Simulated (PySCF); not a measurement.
# [TbH2]2+: other functionals and bases at one geometry

How far do other levels of theory move the description of [TbH2]2+, and what does each cost? The species was built from a template and needn't be a known compound.

Method: several levels, as the steps say, no spin–orbit coupling; program: PySCF 2.14.0.

1 further run of the same task is left out (for a known fault of the program).

**1. Where the work starts**

3 atoms, charge 2, spin multiplicity 1.

Bond lengths: Tb1–H2 1.807 Å, Tb1–H3 1.807 Å. Angles: H2–Tb1–H3 107.1°.

Geometry (Å):

```xyz
3

Tb    0.0000    0.0000   -0.1649
H     1.4539    0.0000    0.9082
H    -1.4539    0.0000    0.9082
```

Formal oxidation states: Tb +4. Each metal's 7 4f electrons lie in its core potential, so multiplicities, spins and levels count the valence alone. An earlier session relaxed this geometry at PBE0, Tb lcecp-2-SVP with ECP53, H def2-SVP (singlet, point group C2v).

At PBE0 on the finer grid: E = -43.635399 Eh, frontier levels not given, since the 4f levels lie in the core, Mulliken charge on Tb1 +1.87 e, largest force component 0.002 eV/Å. 

Levels to run: TPSS; wB97X; PBE0, TZVP. Hardware: 2 threads of AMD EPYC 7R43 (Zen 3), shared host.

**2. TPSS**

The input, run.py (the lines that set the calculation):

```python
mol = gto.M(atom='''
Tb     0.00000     0.00000    -0.16492
H      1.45386     0.00000     0.90815
H     -1.45386     0.00000     0.90815''',
    basis={'Tb': 'lcecp-2-SVP', 'H': 'def2-SVP'},
    ecp={'Tb': 'lcecp-2-SVP'},
    charge=2, spin=0)
mf = dft.RKS(mol, xc='TPSS')
mf.grids.atom_grid = (75, 302)  # f atoms: unpruned, at least (60, 302)
mf = mf.density_fit()  # fitting sets: Tb AutoAux, H def2-universal-JKFIT
mf.conv_tol = 1e-08; mf.max_cycle = 55
mf.kernel(dm0)  # dm0: the density of the relaxed state
```

Command:

```bash
$ OMP_NUM_THREADS=2 python run.py
```

The log of the run:

```text
init E= -43.6596909059826
cycle= 1 E= -43.6601656767247  delta_E= -0.000475  |g|= 0.0115  |ddm|= 0.0767
cycle= 2 E= -43.6600482766549  delta_E= 0.000117  |g|= 0.0194  |ddm|= 0.0635
cycle= 3 E= -43.6602423443125  delta_E= -0.000194  |g|= 0.00108  |ddm|= 0.0376
cycle= 4 E= -43.6602427142735  delta_E= -3.7e-07  |g|= 0.000163  |ddm|= 0.00133
cycle= 5 E= -43.6602427223466  delta_E= -8.07e-09  |g|= 1.74e-05  |ddm|= 0.00019
Extra cycle  E= -43.6602427222  delta_E= 1.47e-10  |g|= 2.36e-05  |ddm|= 7.7e-05
converged SCF energy = -43.6602427222
```

Wall time 1.5 s (2 threads of AMD EPYC 7R43 (Zen 3), shared host).

Result: E = -43.660243 Eh, frontier levels not given, since the 4f levels lie in the core, Mulliken charge on Tb1 +1.88 e, largest force component 0.252 eV/Å. 

**3. wB97X**

run.py (the lines that set the calculation): that of step 2 with these lines changed.

```diff
@@ -7,3 +7,3 @@
     charge=2, spin=0)
-mf = dft.RKS(mol, xc='TPSS')
+mf = dft.RKS(mol, xc='WB97X')
 mf.grids.atom_grid = (75, 302)  # f atoms: unpruned, at least (60, 302)
```

Command:

```bash
$ OMP_NUM_THREADS=2 python run.py
```

The log of the run:

```text
init E= -43.6389354228343
cycle= 1 E= -43.6397016348609  delta_E= -0.000766  |g|= 0.0115  |ddm|= 0.0714
cycle= 2 E= -43.6397516972101  delta_E= -5.01e-05  |g|= 0.00375  |ddm|= 0.0243
cycle= 3 E= -43.6397590887338  delta_E= -7.39e-06  |g|= 0.00131  |ddm|= 0.00743
cycle= 4 E= -43.6397600148772  delta_E= -9.26e-07  |g|= 0.000204  |ddm|= 0.0029
cycle= 5 E= -43.6397600586167  delta_E= -4.37e-08  |g|= 6.81e-05  |ddm|= 0.000877
cycle= 6 E= -43.6397600690234  delta_E= -1.04e-08  |g|= 2.63e-05  |ddm|= 0.000536
cycle= 7 E= -43.6397600710214  delta_E= -2e-09  |g|= 3.68e-06  |ddm|= 0.000315
Extra cycle  E= -43.6397600710432  delta_E= -2.18e-11  |g|= 1.97e-06  |ddm|= 1.37e-05
converged SCF energy = -43.6397600710432
```

Wall time 1.2 s (2 threads of AMD EPYC 7R43 (Zen 3), shared host).

Result: E = -43.639760 Eh, frontier levels not given, since the 4f levels lie in the core, Mulliken charge on Tb1 +1.92 e, largest force component 0.174 eV/Å. 

**4. PBE0, TZVP**

Basis: Tb lcecp-2-TZVP with ECP53, H def2-TZVP. 

The input, run.py (the lines that set the calculation):

```python
mol = gto.M(atom='''
Tb     0.00000     0.00000    -0.16492
H      1.45386     0.00000     0.90815
H     -1.45386     0.00000     0.90815''',
    basis={'Tb': 'lcecp-2-TZVP', 'H': 'def2-TZVP'},
    ecp={'Tb': 'lcecp-2-TZVP'},
    charge=2, spin=0)
mf = dft.RKS(mol, xc='PBE0')
mf.grids.atom_grid = (75, 302)  # f atoms: unpruned, at least (60, 302)
mf = mf.density_fit()  # fitting sets: Tb AutoAux, H def2-universal-JKFIT
mf.conv_tol = 1e-08; mf.max_cycle = 55
mf.kernel(dm0)  # dm0: free metal ions and neutral atoms
```

Command:

```bash
$ OMP_NUM_THREADS=2 python run.py
```

The log of the run:

```text
init E= -43.3125407057728
cycle= 1 E= -43.5984472518536  delta_E= -0.286  |g|= 0.348  |ddm|= 1.48
cycle= 2 E= -43.5825296276556  delta_E= 0.0159  |g|= 0.42  |ddm|= 0.942
cycle= 3 E= -43.6481280658744  delta_E= -0.0656  |g|= 0.0181  |ddm|= 0.502
cycle= 4 E= -43.6481950191401  delta_E= -6.7e-05  |g|= 0.00488  |ddm|= 0.0227
cycle= 5 E= -43.6482018763819  delta_E= -6.86e-06  |g|= 0.00126  |ddm|= 0.00853
cycle= 6 E= -43.6482023194541  delta_E= -4.43e-07  |g|= 0.000114  |ddm|= 0.00165
cycle= 7 E= -43.6482023296115  delta_E= -1.02e-08  |g|= 1.51e-05  |ddm|= 0.000425
cycle= 8 E= -43.6482023299572  delta_E= -3.46e-10  |g|= 2.44e-06  |ddm|= 8.06e-05
Extra cycle  E= -43.6482023299606  delta_E= -3.38e-12  |g|= 7.92e-07  |ddm|= 7.43e-06
converged SCF energy = -43.6482023299606
```

It took 3.7 s on 2 threads of AMD EPYC 7R43 (Zen 3), shared host.

Read off: E = -43.648202 Eh, frontier levels not given, since the 4f levels lie in the core, Mulliken charge on Tb1 +1.84 e, largest force component 0.037 eV/Å. 

**5. Results**

| level | state | charge on Tb1 (e) | dipole (D) | largest force (eV/Å) | basis functions | time |
| --- | --- | --- | --- | --- | --- | --- |
| PBE0 (relaxed here) | singlet | 1.87 | 1.53 | 0.00 | 40 | 1.9 s |
| TPSS | singlet | 1.88 | 1.54 | 0.25 | 40 | 1.5 s |
| wB97X | singlet | 1.92 | 1.80 | 0.17 | 40 | 1.2 s |
| PBE0, TZVP | singlet | 1.84 | 1.86 | 0.04 | 59 | 3.7 s |

Times are on 2 threads of AMD EPYC 7R43 (Zen 3), shared host; the first row also made further properties. The dipole of a charged species depends on the origin, so these sizes hold for this origin alone.

The largest leftover force, 0.25 eV/Å with TPSS, stands at a geometry relaxed at another level. The Mulliken charge on Tb spans +1.84 to +1.92 e over the levels. With 4f in the core, its levels are missing from HOMO and gap. Total energies of different levels can't be compared. Spin–orbit coupling is left out throughout.
